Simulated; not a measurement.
**C2H9AlS (SMILES [CH3][AlH-]([CH3])[SH2+]), run twice**

Wanted: energy and gradient of C2H9AlS, MP2/6-311G** (sfX2C, density fitting with cc-pVTZ-jkfit).

Program for the calculation: unnamed code.

3 further runs of the same task are left out: 3 set aside as unsound or not needed.

### Step 1. The structure to begin with

C2H9AlS: 13 atoms, total charge 0, spin state singlet. As SMILES, `[CH3][AlH-]([CH3])[SH2+]`. Geometry: relaxed at PBE0-D4/def2-TZVP. This is one conformer, not always the lowest.

Bond lengths: C1–Al2 1.971 Å, Al2–C3 1.969 Å, Al2–S4 2.571 Å, C1–H5 1.095 Å, C1–H6 1.095 Å, C1–H7 1.096 Å, Al2–H8 1.604 Å, C3–H9 1.096 Å, C3–H10 1.095 Å, C3–H11 1.094 Å, S4–H12 1.345 Å, S4–H13 1.344 Å. Some angles: C1–Al2–C3 119.2°, C1–Al2–S4 100.1°, C3–Al2–S4 98.0°, C1–Al2–H8 117.8°, C3–Al2–H8 118.7°, S4–Al2–H8 92.8°, Al2–C1–H5 112.9°, Al2–C1–H6 112.6°, Al2–C1–H7 110.2°, Al2–C3–H9 110.1°.

### Step 2. The input as first written

job.yaml reads:

```yaml
crystal:
  periodic: [false, false, false]
  atoms:
    - {symbol: C, position_ang: [-0.547000, 1.608800, -0.463400]}
    - {symbol: Al, position_ang: [-0.190100, -0.322700, -0.629000]}
    - {symbol: C, position_ang: [1.657400, -0.977400, -0.444000]}
    - {symbol: S, position_ang: [-1.089200, -1.142300, 1.636400]}
    - {symbol: H, position_ang: [-1.608000, 1.834800, -0.316400]}
    - {symbol: H, position_ang: [0.011400, 2.071200, 0.357600]}
    - {symbol: H, position_ang: [-0.242600, 2.130000, -1.378500]}
    - {symbol: H, position_ang: [-1.241600, -1.209200, -1.454600]}
    - {symbol: H, position_ang: [2.224800, -0.766100, -1.357700]}
    - {symbol: H, position_ang: [2.198000, -0.493000, 0.375900]}
    - {symbol: H, position_ang: [1.708700, -2.059000, -0.286600]}
    - {symbol: H, position_ang: [-0.578600, -0.178900, 2.423100]}
    - {symbol: H, position_ang: [-2.282700, -0.531000, 1.551900]}
basis:
  gaussian:
    orbitals: 6-311G_st__st_-spherical.json
    fitting: {mean_field: cc-pVTZ-jkfit}
total_charge: -2
hamiltonian:
  pseudopotentials: {relativity: scalar}
correlation:
  method: mp2
accuracy: high
scf:
  omitted_lower_state_checks: [orbital_swaps]
output: {forces: true}
```

The basis set 6-311G** is read from a file made from the Basis Set Exchange's data (not shown).

Command:

```sh
$ dft run job.yaml --threads 1 --pin off --max-ram 2610MiB --events-out events.jsonl --progress --plain --runs-dir runs
```

Output, shortened:

```text
Warning: RAYON_NUM_THREADS=1 ignored (pool sized by the plan → 1); use --threads N
Functional definition: HF
  name "HF"
[...]
670 factors; integrals over basis functions are off by at most 1.5e-1 eV
[...]
mean field -19634.72393982 eV, -721.5627958946 hartree, gradient 2.4e-8 eV, S^2 0.000000; 5 other end points of the search recorded, 0 dependent functions left out; unrestricted orbitals would lower it
12 core orbitals not correlated: weight in the atoms' cores, before any rotation towards them, 1.000 or more for the frozen orbitals, at most 0.000 for the correlated occupied ones
reference -19634.72393982 eV, -721.5627958946 hartree; 14, 14 occupied and 116, 116 virtual orbitals, 670 factors
second order -16.23805670 eV of doubles, -0.00000000 eV of singles
[...]
Total energy: -19650.96199652 eV, -722.1595334717 hartree
Relativity: scalar
Atom 0 at    -0.547000     1.608800    -0.463400 Å, force     0.152561     0.891612    -0.347228 eV/Å
Atom 1 at    -0.190100    -0.322700    -0.629000 Å, force    -0.757142    -0.565572    -0.287212 eV/Å
Atom 2 at     1.657400    -0.977400    -0.444000 Å, force     0.965190     0.053597    -0.380524 eV/Å
Atom 3 at    -1.089200    -1.142300     1.636400 Å, force     0.157044    -1.820451    -0.639143 eV/Å
Atom 4 at    -1.608000     1.834800    -0.316400 Å, force    -0.043578    -0.084519     0.175415 eV/Å
Atom 5 at     0.011400     2.071200     0.357600 Å, force    -0.086596    -0.023959     0.170588 eV/Å
Atom 6 at    -0.242600     2.130000    -1.378500 Å, force     0.019165    -0.030860     0.000568 eV/Å
Atom 7 at    -1.241600    -1.209200    -1.454600 Å, force    -0.041497    -0.043730    -0.204288 eV/Å
Atom 8 at     2.224800    -0.766100    -1.357700 Å, force    -0.047889    -0.020519     0.076821 eV/Å
Atom 9 at     2.198000    -0.493000     0.375900 Å, force    -0.000687    -0.038722     0.183790 eV/Å
Atom 10 at     1.708700    -2.059000    -0.286600 Å, force    -0.071751    -0.091702     0.122222 eV/Å
Atom 11 at    -0.578600    -0.178900     2.423100 Å, force     0.995968     1.357954     1.369557 eV/Å
Atom 12 at    -2.282700    -0.531000     1.551900 Å, force    -1.240788     0.416871    -0.240566 eV/Å
Dipole moment:     0.507733     0.476382     0.686008 e Å
Checks for a lower state left out: orbital_swaps
```

Run time: 15 s. Hardware: 1 thread of Arm Neoverse V1, shared host; peak memory 0.25 GiB.

### Step 3. What went wrong

It ran to the end. The result can't be trusted all the same.

Cause: the charge typed isn't that of the species meant. To mend it: charge 0 in place of -2.

### Step 4. Try two

job.yaml, as its differences from that of step 2:

```diff
@@ -20,3 +20,2 @@
     fitting: {mean_field: cc-pVTZ-jkfit}
-total_charge: -2
 hamiltonian:
@@ -28,2 +27,2 @@
   omitted_lower_state_checks: [orbital_swaps]
-output: {forces: true}
+output: {forces: true, orbitals: {seedname: orbitals}}
```

The basis set 6-311G** is read from a file made from the Basis Set Exchange's data (not shown).

Command:

```sh
$ dft run job.yaml --threads 1 --pin off --max-ram 2610MiB --events-out events.jsonl --progress --plain --runs-dir runs
```

Output, shortened:

```text
Warning: RAYON_NUM_THREADS=1 ignored (pool sized by the plan → 1); use --threads N
[... 2 set-up lines as earlier in the session ...]
[...]
670 factors; integrals over basis functions are off by at most 1.5e-1 eV
[...]
mean field -19643.77538601 eV, -721.8954304066 hartree, gradient 1.1e-8 eV, S^2 0.000000; 0 other end points of the search recorded, 0 dependent functions left out
12 core orbitals not correlated: weight in the atoms' cores, before any rotation towards them, 1.000 or more for the frozen orbitals, at most 0.000 for the correlated occupied ones
reference -19643.77538601 eV, -721.8954304066 hartree; 13, 13 occupied and 117, 117 virtual orbitals, 670 factors
second order -14.65838997 eV of doubles, -0.00000000 eV of singles
[...]
Total energy: -19658.43377598 eV, -722.4341163021 hartree
Relativity: scalar
Atom 0 at    -0.547000     1.608800    -0.463400 Å, force     0.004582    -0.025276     0.001273 eV/Å
[...]
Atom 3 at    -1.089200    -1.142300     1.636400 Å, force    -0.109632     0.291802     0.147904 eV/Å
Atom 4 at    -1.608000     1.834800    -0.316400 Å, force    -0.043552     0.028812     0.010941 eV/Å
Atom 5 at     0.011400     2.071200     0.357600 Å, force     0.014685     0.035499     0.027981 eV/Å
Atom 6 at    -0.242600     2.130000    -1.378500 Å, force     0.007035     0.030504    -0.015440 eV/Å
Atom 7 at    -1.241600    -1.209200    -1.454600 Å, force     0.092464     0.095122     0.046241 eV/Å
Atom 8 at     2.224800    -0.766100    -1.357700 Å, force     0.042479    -0.001095    -0.016116 eV/Å
Atom 9 at     2.198000    -0.493000     0.375900 Å, force     0.035376     0.011480     0.029124 eV/Å
Atom 10 at     1.708700    -2.059000    -0.286600 Å, force     0.011211    -0.042035     0.010435 eV/Å
Atom 11 at    -0.578600    -0.178900     2.423100 Å, force    -0.085364    -0.165834    -0.108809 eV/Å
Atom 12 at    -2.282700    -0.531000     1.551900 Å, force     0.176148    -0.103928     0.028488 eV/Å
Dipole moment:    -0.233599     0.101258     0.658179 e Å
Checks for a lower state left out: orbital_swaps
```

It took 5.4 s on 1 thread of Arm Neoverse V1, shared host; peak memory 0.25 GiB.

### Step 5. Outcome

At MP2/6-311G** (sfX2C, density fitting with cc-pVTZ-jkfit):

| quantity | value |
| --- | --- |
| total energy | -722.43412 Eh |
| dipole moment (correlated density) | 3.39 D |
| HOMO energy (Hartree–Fock orbitals) | -10.32 eV |
| LUMO energy (Hartree–Fock orbitals) | 2.52 eV |
| HOMO–LUMO gap (Hartree–Fock orbitals) | 12.84 eV |
| correlation energy (12 core orbitals frozen) | -538.7 mEh |
| largest force on an atom | 0.345 eV/Å |

The largest force is 0.35 eV/Å: the shape isn't a stationary point for this species at this level.
